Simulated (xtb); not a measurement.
**CH5ClOSSn (SMILES C[O][SnH]([SH])[Cl]) at GFN1-xTB**

What is the vertical ionisation energy of CH5ClOSSn at GFN1-xTB? 

Program for the calculation: xtb 6.7.1.

20 further runs of the same task are left out: 20 set aside as unsound or not needed.

## Step 1: The molecule

CH5ClOSSn: 10 atoms, total charge 0, spin state singlet. As SMILES, `C[O][SnH]([SH])[Cl]`. Geometry: relaxed at PBE0-D4/def2-TZVP. This is one conformer, not always the lowest.

Bond lengths: C1–O2 1.410 Å, O2–Sn3 1.945 Å, Sn3–S4 2.386 Å, Sn3–Cl5 2.327 Å, C1–H6 1.097 Å, C1–H7 1.097 Å, C1–H8 1.093 Å, Sn3–H9 1.692 Å, S4–H10 1.344 Å. Some angles: C1–O2–Sn3 120.6°, O2–Sn3–S4 110.4°, O2–Sn3–Cl5 106.6°, S4–Sn3–Cl5 105.5°, O2–C1–H6 111.8°, O2–C1–H7 112.2°, O2–C1–H8 107.7°, O2–Sn3–H9 106.2°, S4–Sn3–H9 116.1°, Cl5–Sn3–H9 111.7°.

## Step 2: Energy and gradient at GFN1-xTB

Contents of struc.xyz:

```xyz
10

C     -1.28880     0.34730     1.00610
O     -0.11160     1.06720     0.71460
Sn     1.16030     0.39800    -0.59610
S      1.75990    -1.85610    -0.09590
Cl     0.03360     0.30450    -2.62990
H     -1.97700     0.32820     0.15260
H     -1.07930    -0.68630     1.30840
H     -1.78900     0.85000     1.83760
H      2.42980     1.51610    -0.63490
H      0.94510    -2.32000    -1.05940
```

Run with:

```bash
$ xtb --grad --json --gfn 1 -P 1 -- struc.xyz > xtb.out 2> xtb.err
```

Output:

```text
* xtb version 6.7.1
[...]
          :  # basis functions                  48          :
[...]
          :  # electrons                        32          :
[...]
          :  Hamiltonian                  GFN1-xTB          :
[...]
          :  net charge                          0          :
          :  unpaired electrons                  0          :
[...]
   *** convergence criteria satisfied after 10 iterations ***
[...]
         ::                     SUMMARY                     ::
         :::::::::::::::::::::::::::::::::::::::::::::::::::::
         :: total energy             -19.995424799680 Eh    ::
         :: gradient norm              0.030240083916 Eh/a0 ::
         :: HOMO-LUMO gap              3.867840639267 eV    ::
         ::.................................................::
         :: SCC energy               -20.071553626989 Eh    ::
         :: -> electrostatic           0.046782896983 Eh    ::
         :: repulsion energy           0.080416142453 Eh    ::
         :: dispersion energy         -0.004287315144 Eh    ::
         :: halogen bond corr.         0.000000000000 Eh    ::
         :: add. restraining           0.000000000000 Eh    ::
         :: total charge              -0.000000000000 e     ::
         :::::::::::::::::::::::::::::::::::::::::::::::::::::
[...]
        16        2.0000           -0.4336046             -11.7990 (HOMO)
        17                         -0.2914641              -7.9311 (LUMO)
[...]
     #   Z sym  total        # sym  WBO       # sym  WBO       # sym  WBO
 ---------------------------------------------------------------------------
     1   6 C    3.922 --     7 H    0.991     6 H    0.990     8 H    0.976
                             2 O    0.963
     2   8 O    2.169 --     1 C    0.963     3 Sn   0.855     4 S    0.125
     3  50 Sn   3.028 --     2 O    0.855     5 Cl   0.854     4 S    0.753
                             9 H    0.566
     4  16 S    2.198 --    10 H    0.971     3 Sn   0.753     9 H    0.193
                             5 Cl   0.143     2 O    0.125
     5  17 Cl   1.226 --     3 Sn   0.854     4 S    0.143     9 H    0.127
     6   1 H    1.011 --     1 C    0.990
     7   1 H    1.013 --     1 C    0.991
     8   1 H    1.020 --     1 C    0.976
     9   1 H    0.996 --     3 Sn   0.566     4 S    0.193     5 Cl   0.127
    10   1 H    0.988 --     4 S    0.971
[...]
          | TOTAL ENERGY              -19.995424799680 Eh   |
          | GRADIENT NORM               0.030240083916 Eh/α |
          | HOMO-LUMO GAP               3.867840639267 eV   |
           -------------------------------------------------
[...]
```

Standard error:

```text
normal termination of xtb
```

Wall time 0.029 s (1 thread of AMD EPYC 9R45 (Zen 5), shared host).

## Step 3: The doublet cation

Contents of input.inp:

```
$chrg 1
$spin 1
$end
```

Contents of mol.coord:

```
$coord
     -2.435479029418      0.656301883083      1.901253453986  c
     -0.210893435508      2.016715720201      1.350398288658  o
      2.192649222403      0.752110997601     -1.126465742889  sn
      3.325729006729     -3.507520659918     -0.181224735352  s
      0.063494797787      0.575421604949     -4.969790735153  cl
     -3.735988548385      0.620208114102      0.288372206618  h
     -2.039581406309     -1.296919039331      2.472517661460  h
     -3.380720036956      1.606267205932      3.472560726612  h
      4.591656537616      2.865013777545     -1.199787116525  h
      1.785980160384     -4.384164609132     -2.001975856429  h
$end
```

Run with:

```bash
$ xtb mol.coord --input input.inp --gfn1 --json --grad > xtb.out 2> xtb.err
```

Output, shortened:

```text
* xtb version 6.7.1
[...]
[WARNING] Please study the warnings concerning your input carefully
-1- prog_main_parseArguments: The use of '--gfn1' is discouraged, please use '--gfn 1' next time
########################################################################
[...]
          :  # basis functions                  48          :
[...]
          :  # electrons                        31          :
[...]
          :  Hamiltonian                  GFN1-xTB          :
[...]
          :  net charge                          1          :
          :  unpaired electrons                  1          :
[...]
   *** convergence criteria satisfied after 19 iterations ***
[...]
         ::                     SUMMARY                     ::
         :::::::::::::::::::::::::::::::::::::::::::::::::::::
         :: total energy             -19.451165492906 Eh    ::
         :: gradient norm              0.050018166680 Eh/a0 ::
         :: HOMO-LUMO gap              4.268314275972 eV    ::
         ::.................................................::
         :: SCC energy               -19.527294320212 Eh    ::
         :: -> electrostatic           0.130521781374 Eh    ::
         :: repulsion energy           0.080416142450 Eh    ::
         :: dispersion energy         -0.004287315144 Eh    ::
         :: halogen bond corr.         0.000000000000 Eh    ::
         :: add. restraining           0.000000000000 Eh    ::
         :: total charge               0.999999999999 e     ::
         :::::::::::::::::::::::::::::::::::::::::::::::::::::
[...]
        16        1.4005           -0.6448929             -17.5484 (HOMO)
        17                         -0.4880352             -13.2801 (LUMO)
[...]
          | TOTAL ENERGY              -19.451165492906 Eh   |
          | GRADIENT NORM               0.050018166680 Eh/α |
          | HOMO-LUMO GAP               4.268314275972 eV   |
           -------------------------------------------------
[...]
```

Standard error:

```text
normal termination of xtb
```

It took 0.034 s on 1 thread of AMD EPYC 9R45 (Zen 5), shared host.

## Step 4: Results

At GFN1-xTB:

| quantity | value |
| --- | --- |
| singlet CH5ClOSSn: total energy | -19.99542 Eh |
| singlet CH5ClOSSn: dipole moment | 1.89 D |
| singlet CH5ClOSSn: HOMO energy | -11.80 eV |
| singlet CH5ClOSSn: LUMO energy | -7.93 eV |
| singlet CH5ClOSSn: HOMO–LUMO gap | 3.87 eV |
| singlet CH5ClOSSn: dispersion energy | -11.26 kJ/mol |
| singlet CH5ClOSSn: largest force on an atom | 0.850 eV/Å |
| doublet cation: total energy | -19.45117 Eh |
| doublet cation: HOMO energy (partly filled) | -17.55 eV |
| doublet cation: LUMO energy | -13.28 eV |
| doublet cation: dispersion energy | -11.26 kJ/mol |
| doublet cation: largest force on an atom | 1.645 eV/Å |
| vertical ionisation energy (to the doublet cation) | 14.810 eV |

In words: Removing an electron at fixed nuclei costs 14.81 eV (342 kcal/mol). The largest force (singlet CH5ClOSSn) is 0.85 eV/Å: the shape isn't a stationary point for this species at this level. No empirical shift is applied, and without it xTB methods put this difference several eV too high. Mulliken charges (doublet cation) run from -0.39 on O2 to +0.42 on Sn3.
